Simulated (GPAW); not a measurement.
The system is Fe3Si.

```xyz
4
Lattice="2.8356 0.0000 0.0000 0.0000 2.8356 0.0000 0.0000 0.0000 5.5070" Properties=species:S:1:pos:R:3 pbc="T T T"
Fe    1.4178    1.4178    1.3340
Fe    0.0000    0.0000    2.7535
Fe    1.4178    1.4178    4.1730
Si    0.0000    0.0000    0.0000
```

Measurements of this composition are mostly on another form, of space group No. 225.

Base run:

- Program: GPAW 26.7.0
- Functional: PBEsol
- Potentials or basis: PAW data sets generated in the run's folder for this functional
- Cutoff: 600 eV
- Basis: pw
- k mesh: 7 × 7 × 4
- Occupations: fermi-dirac, width 0.05 eV
- Spin: collinear spin, ferromagnetic start
- Starting moments: [3.0, 3.0, 3.0, 0.0] μB
- Hubbard terms: Fe d U = 3 eV

Its results: pressure 15.1 GPa; net moment 7.69 μB per cell; site moments Fe +2.55, +2.99; Si -0.13 μB; largest force 0.195 eV/Å.

Question: After a change of settings the same cell gave: pressure 5.9 GPa; net moment 6.79 μB per cell; site moments Fe +2.15, +2.86; Si -0.12 μB; largest force 0.244 eV/Å. Which change was it?
A. hubbard terms from Fe d U = 3 eV to Fe d U = 2 eV
B. hubbard terms from Fe d U = 3 eV to none
C. hubbard terms from Fe d U = 3 eV to Fe d U = 1 eV

Answer: A.

Caveats: the U is typed as a test and isn't derived for this compound.

Wall times with 4 atoms in the input: PBEsol band structure, 4 min; PBEsol+U band structure (4 runs), 4.1 to 4.7 min each. They ran on one thread of Arm Neoverse V1. The times give a sense of scale, and aren't a controlled comparison. The hosts were shared with other jobs.
